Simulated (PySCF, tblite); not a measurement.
**C3H9BF2Si3: geometry, infrared bands and NMR shifts**

What infrared bands and NMR shifts should C3H9BF2Si3 (`FB(F)C1=C[SiH2]C1([SiH3])[SiH3]`) show?

Computed with tblite 0.8.0 and PySCF 2.14.0, with density-fitted response routines of our own, on a single molecule in the gas phase. Atoms are numbered from 0 throughout.

## Step 1: Starting geometry

18 atoms, charge 0, multiplicity 1; geometry from: force field or distance geometry start.

Bonds of the start (Å): F0–B1 1.46, B1–F2 1.43, B1–C3 1.56, C3–C4 1.41, C4–Si5 1.85, Si5–C6 1.74, C6–Si7 1.88, C6–Si8 1.87, C6–C3 1.51, C4–H9 1.08, Si5–H10 1.47, Si5–H11 1.47, Si7–H12 1.46, Si7–H13 1.47, Si7–H14 1.47, Si8–H15 1.48, Si8–H16 1.47, Si8–H17 1.47.

## Step 2: Geometry optimisation with GFN2-xTB

The job: settings as JSON, then the geometry in Å.

```
{"job": {"kind": "relax", "xc": "GFN2-xTB", "basis": "xTB"}, "charge": 0, "multiplicity": 1}
F      3.717900    -0.210400    -0.110500
B      2.399400     0.301200    -0.478000
F      2.294200     1.357500    -1.433900
C      1.119000    -0.302800     0.184700
C      0.946800    -1.323200     1.144200
Si    -0.900700    -1.213200     1.182300
C     -0.354900    -0.017400     0.041700
Si    -0.794100     1.722700     0.595400
Si    -0.978500    -0.378800    -1.684700
H      1.640800    -1.961300     1.672400
H     -1.528100    -2.408800     0.598900
H     -1.378200    -0.689000     2.474200
H     -0.215000     2.689300    -0.332800
H     -2.258400     1.871000     0.594700
H     -0.276800     1.971200     1.944300
H     -2.451100    -0.250500    -1.699700
H     -0.392500     0.592400    -2.622300
H     -0.598600    -1.743600    -2.082600
```

Launch:

```
OMP_NUM_THREADS=1 python probes_run.py task.json out
```

The driver reads the jobs from task.json and runs them one after another.

Standard output:

```text
step      E/eV     max force
  0    -731.46664    6.161
  1    -732.28487    2.539
  2    -732.52062    1.301
  3    -732.64860    1.628
  4    -732.71116    0.679
  5    -732.75645    0.513
  6    -732.79003    0.709
  7    -732.82826    0.506
  8    -732.85096    0.322
  9    -732.87134    0.333
 10    -732.88714    0.354
 11    -732.89661    0.232
 12    -732.90114    0.113
 13    -732.90395    0.144
 14    -732.90678    0.153
 15    -732.91048    0.188
 16    -732.91480    0.207
 17    -732.91836    0.136
 18    -732.92036    0.095
 19    -732.92157    0.084
 20    -732.92267    0.084
 21    -732.92383    0.084
 22    -732.92497    0.091
 23    -732.92611    0.081
 24    -732.92738    0.076
 25    -732.92881    0.089
 26    -732.93006    0.081
 27    -732.93083    0.062
 28    -732.93128    0.042
 29    -732.93170    0.056
 30    -732.93218    0.063
 31    -732.93268    0.076
 32    -732.93308    0.062
 33    -732.93335    0.044
 34    -732.93356    0.047
 35    -732.93377    0.045
 36    -732.93398    0.035
 37    -732.93415    0.031
 38    -732.93424    0.017
 39    -732.93429    0.018
 40    -732.93431    0.015
 41    -732.93435    0.013
 42    -732.93440    0.024
 43    -732.93446    0.033
 44    -732.93453    0.028
 45    -732.93458    0.019
 46    -732.93461    0.011
 47    -732.93463    0.017
 48    -732.93465    0.018
 49    -732.93467    0.012
 50    -732.93469    0.010
```

Hardware: 1 thread of Arm Neoverse V2, shared host.

Relaxation path: (not every step is listed)

```
step  energy from step 0 (eV)  largest force (eV/Å)
   0                   0.0000                6.1613
   1                  -0.8182                2.5395
   2                  -1.0540                1.3008
   3                  -1.1820                1.6282
   4                  -1.2445                0.6792
   5                  -1.2898                0.5128
   6                  -1.3234                0.7086
   7                  -1.3616                0.5060
   8                  -1.3843                0.3220
  11                  -1.4300                0.2321
  14                  -1.4401                0.1531
  17                  -1.4517                0.1362
  20                  -1.4560                0.0842
  23                  -1.4595                0.0812
  26                  -1.4634                0.0812
  29                  -1.4651                0.0557
  32                  -1.4664                0.0622
  35                  -1.4671                0.0448
  38                  -1.4676                0.0168
  41                  -1.4677                0.0133
  44                  -1.4679                0.0276
  45                  -1.4679                0.0190
  46                  -1.4680                0.0110
  47                  -1.4680                0.0168
  48                  -1.4680                0.0185
  49                  -1.4680                0.0117
  50                  -1.4681                0.0098
```

Close pairs (by a distance rule), those that changed most:

| bond | before (Å) | after (Å) | change (Å) |
| --- | --- | --- | --- |
| Si5–C6 | 1.740 | 1.949 | +0.209 |
| F0–B1 | 1.461 | 1.324 | -0.137 |
| B1–F2 | 1.428 | 1.325 | -0.104 |
| C3–C4 | 1.411 | 1.353 | -0.058 |
| C4–Si5 | 1.851 | 1.884 | +0.033 |
| C6–Si8 | 1.871 | 1.901 | +0.030 |
| B1–C3 | 1.563 | 1.539 | -0.025 |
| C6–Si7 | 1.878 | 1.901 | +0.023 |

The final coordinates are the input of the step that follows.

## Step 3: Harmonic vibrations with GFN2-xTB

The job: settings as JSON, then the geometry in Å.

```
{"job": {"kind": "ir", "xc": "GFN2-xTB", "basis": "xTB"}, "charge": 0, "multiplicity": 1}
F      3.503617    -0.115249    -0.178998
B      2.258614     0.263156    -0.425245
F      2.176080     1.239684    -1.316703
C      1.032285    -0.369196     0.255585
C      0.994523    -1.363115     1.173008
Si    -0.883734    -1.361385     1.322602
C     -0.413852     0.012120     0.021930
Si    -0.751139     1.810302     0.539363
Si    -0.938241    -0.317279    -1.775695
H      1.844987    -1.883492     1.582939
H     -1.581970    -2.542990     0.820435
H     -1.439755    -0.910407     2.596716
H     -0.132212     2.766702    -0.377091
H     -2.203302     2.009779     0.561511
H     -0.215086     2.028451     1.889942
H     -2.398253    -0.206863    -1.848324
H     -0.321571     0.627713    -2.705397
H     -0.539748    -1.681613    -2.148234
```

Standard output:

```text
mode    cm-1     km/mol
  1      37.4      0.01
  2      67.9      1.20
  3      94.8      0.92
  4     122.5      0.02
  5     123.8      0.11
  6     128.6      0.08
  7     152.4      0.13
  8     158.6      0.00
  9     189.2      0.04
 10     310.3     20.00
 11     336.0      0.16
 12     354.5      2.21
 13     429.1      1.38
 14     457.5      6.06
 15     480.1     36.99
 16     495.5     23.70
 17     506.7     29.28
 18     519.2     16.00
 19     528.3     20.57
 20     568.1     25.80
 21     591.4    167.57
 22     608.7    108.03
 23     727.9     10.20
 24     747.1    104.70
 25     752.0     95.45
 26     767.4      0.12
 27     771.9    158.19
 28     780.9    642.74
 29     783.1    368.29
 30     790.3     71.91
 31     803.6    113.56
 32     807.8    459.74
 33     906.0    166.86
 34     924.5     84.37
 35    1070.3     99.72
 36    1165.3    138.02
 37    1234.0    344.23
 38    1298.6    356.30
 39    1549.5     70.85
 40    2207.5    262.65
 41    2214.6    220.96
 42    2233.2      0.05
 43    2246.8    559.86
 44    2265.7    488.62
 45    2272.1    108.36
 46    2277.7     32.19
 47    2283.5    718.68
 48    3073.8     45.51
```

Hardware: 1 thread of Arm Neoverse V2, shared host.

Which atoms move in the most intense modes:

```
cm⁻¹  km/mol                                   atoms
 781   642.7  H17 19 %, H14 19 %, H15 18 %, H13 18 %
 783   368.3  H13 28 %, H15 27 %, H12 10 %, H16 10 %
 808   459.7  H13 14 %, H15 14 %, H14 13 %, H12 12 %
1234   344.2               B1 73 %, F2 15 %, F0 11 %
1299   356.3                        B1 51 %, C3 27 %
2247   559.9                      H13 48 %, H15 48 %
2266   488.6  H11 33 %, H10 33 %, H12 12 %, H16 12 %
2284   718.7  H16 36 %, H12 36 %, H10 12 %, H11 12 %
```

## Step 4: Shielding tensors: PBE0/pcSseg-1

The job, as its differences from that of step 3:

```diff
@@ -1,2 +1,2 @@
-{"job": {"kind": "ir", "xc": "GFN2-xTB", "basis": "xTB"}, "charge": 0, "multiplicity": 1}
+{"job": {"kind": "nmr", "xc": "PBE0", "basis": "pcSseg-1"}, "charge": 0, "multiplicity": 1}
 F      3.503617    -0.115249    -0.178998
```

With the program's defaults for keys left out, this is: GIAO PBE0/pcSseg-1 NMR shielding, non-relativistic, gas phase.

Standard output:

```text
coarse grid: 16968 points
cycle   1  E = -1211.8831398058  dE =  8.895e-01  |g| = 6.848e-01  |ddm| = 3.968e+00
cycle   2  E = -1211.8121913481  dE =  7.095e-02  |g| = 9.517e-01  |ddm| = 1.067e+00
cycle   3  E = -1211.9695334244  dE = -1.573e-01  |g| = 5.166e-02  |ddm| = 6.559e-01
cycle   4  E = -1211.9698527382  dE = -3.193e-04  |g| = 3.730e-02  |ddm| = 8.799e-02
cycle   5  E = -1211.9701791613  dE = -3.264e-04  |g| = 1.116e-02  |ddm| = 4.018e-02
cycle   6  E = -1211.9702048733  dE = -2.571e-05  |g| = 4.278e-03  |ddm| = 1.365e-02
cycle   7  E = -1211.9702096434  dE = -4.770e-06  |g| = 6.413e-04  |ddm| = 4.639e-03
final grid: 152168 points
cycle   8  E = -1212.0289621775  dE = -5.199e-05  |g| = 5.226e-03  |ddm| = 2.706e-02
cycle   9  E = -1212.0289562533  dE =  5.924e-06  |g| = 6.824e-03  |ddm| = 1.229e-02
cycle  10  E = -1212.0289684712  dE = -1.222e-05  |g| = 7.654e-04  |ddm| = 7.903e-03
cycle  11  E = -1212.0289685835  dE = -1.122e-07  |g| = 3.130e-04  |ddm| = 9.399e-04
cycle  12  E = -1212.0289686024  dE = -1.886e-08  |g| = 7.964e-05  |ddm| = 3.036e-04
cycle  13  E = -1212.0289686035  dE = -1.111e-09  |g| = 4.582e-05  |ddm| = 1.166e-04
cycle  14  E = -1212.0289686040  dE = -5.298e-10  |g| = 4.787e-06  |ddm| = 4.214e-05
converged SCF energy = -1212.0289686040

GIAO shielding tensors (ppm)
atom      isotropic    diamagn.    paramagn.     s11        s22        s33       span
  0 F      256.311     467.120    -210.809     92.787    302.500    373.646    280.859
  1 B       81.764     194.766    -113.002     78.984     81.542     84.767      5.783
  2 F      252.976     470.891    -217.915     91.150    296.391    371.387    280.238
  3 C       14.058     263.649    -249.591   -103.035      2.788    142.420    245.455
  4 C       17.694     257.167    -239.473   -109.999      1.325    161.757    271.756
  5 Si     377.010     881.475    -504.466    343.178    352.968    434.883     91.705
  6 C      172.452     258.739     -86.287    152.602    164.580    200.174     47.572
  7 Si     412.414     881.065    -468.651    363.366    400.970    472.906    109.541
  8 Si     412.433     881.065    -468.632    363.452    400.974    472.874    109.422
  9 H       24.101      32.409      -8.308     21.360     24.605     26.338      4.978
 10 H       26.642      29.661      -3.020     23.549     25.273     31.103      7.554
 11 H       26.641      29.660      -3.018     23.548     25.270     31.106      7.557
 12 H       27.302      30.015      -2.712     23.664     26.311     31.932      8.268
 13 H       27.562      29.918      -2.356     24.324     25.315     33.047      8.723
 14 H       27.676      30.045      -2.368     24.445     25.951     32.633      8.188
 15 H       27.562      29.917      -2.355     24.324     25.316     33.047      8.723
 16 H       27.303      30.015      -2.712     23.666     26.310     31.932      8.266
 17 H       27.676      30.045      -2.369     24.447     25.949     32.632      8.185
```

Run time: 47 s. Hardware: 1 thread of Arm Neoverse V2, shared host; peak memory 1.1 GiB.

The references, computed at this level on geometries of the same kind, shield at (ppm): ¹H TMS 31.72, ¹³C TMS 186.9, ²⁹Si TMS 349.2, ¹⁹F CFCl3 170.9, ¹¹B BF3·OEt2 100.1. Their shielding less the atom's gives the shift. The references are single molecules in the gas phase, so shifts against H2O, NH3, PH3, H3PO4 or CFCl3 are not on the usual liquid scales and can be off by tens of ppm. Atoms listed in one row are averaged.

```
                       atoms                                                environment  σ (ppm)  δ (ppm)  δ scaled to CDCl3
                          C3                            fully substituted alkene carbon     14.1    172.9              166.8
                          C4                                                  alkene CH     17.7    169.2              163.3
                          C6        allylic fully substituted sp3 carbon bonded to 3 Si    172.5     14.5               12.2
                          H9                                   hydrogen on an alkene CH    24.10     7.62               7.29
                    H10, H11  hydrogen on a silicon bonded to 2 C, in a 4-membered ring    26.64     5.08                  –
H12, H13, H14, H15, H16, H17                          hydrogen on a silicon bonded to C    27.51     4.20                  –
                      F0, F2                                       fluorine bonded to B    254.6    -83.7                  –
                          B1                                     boron bonded to C, 2 F     81.8     18.3                  –
                         Si5           silicon bonded to 2 C, 2 H, in a 4-membered ring    377.0    -27.9                  –
                    Si7, Si8                                   silicon bonded to C, 3 H    412.4    -63.3                  –
```

The scaled column applies a straight-line fit of computed shieldings to shifts measured in CDCl3, and one for carbons that bear F (root-mean-square error 0.16 ppm for H, 1.9 ppm for C).

The run also stored atomic charges by several schemes (e):

```csv
atoms,Mulliken,IAO,Hirshfeld,ESP fit
"F0, F2",-0.28,-0.31,-0.13,-0.31
B1,0.79,0.70,0.30,0.80
C3,-0.29,-0.16,-0.08,-0.21
C4,-0.26,-0.38,-0.12,-0.35
Si5,0.73,0.75,0.36,0.55
C6,-1.04,-0.73,-0.23,-0.30
"Si7, Si8",0.52,0.58,0.29,0.31
```

Mayer bond orders: F0–B1 1.14, B1–F2 1.09, B1–C3 0.96, C3–C4 1.76, C4–Si5 0.92, Si5–C6 0.85, C6–Si7 0.85, C6–Si8 0.85, C6–C3 0.92.

Ring of atoms C3, C4, Si5, C6: NICS(0) 3.5, NICS(1) -0.9, NICS(1)zz 5.9 ppm (means of both faces).

## Step 5: Summary of results

| quantity | value |
| --- | --- |
| strongest single infrared mode (GFN2-xTB) | 2284 cm⁻¹, 719 km/mol |
| zero-point energy (GFN2-xTB) | 63.2 kcal/mol |
| ¹³C shifts against TMS (PBE0/pcSseg-1) | 172.9, 169.2, 14.5 ppm |
| ¹H shifts against TMS (PBE0/pcSseg-1, means over atoms taken as alike) | 7.62, 5.08, 4.20 ppm |
| ¹⁹F shifts against CFCl3 (PBE0/pcSseg-1, means over atoms taken as alike) | -83.7 ppm |
| ¹¹B shifts against BF3·OEt2 (PBE0/pcSseg-1) | 18.3 ppm |
| ²⁹Si shifts against TMS (PBE0/pcSseg-1, means over atoms taken as alike) | -27.9, -63.3 ppm |

What this shows: The optimisation took 50 steps and gained 1.468 eV; among the close pairs (by a distance rule), Si5–C6 changed most, from 1.740 to 1.949 Å. No mode is imaginary among the 48: a minimum at this level. The strongest single mode, at 2284 cm⁻¹, moves mainly H16 and H12. Unscaled tight-binding wavenumbers are off by several per cent, some by more. Its intensities can rank the bands wrongly. H9 (hydrogen on an alkene CH) lies farthest downfield among hydrogen, at 7.62 ppm; olefinic region.
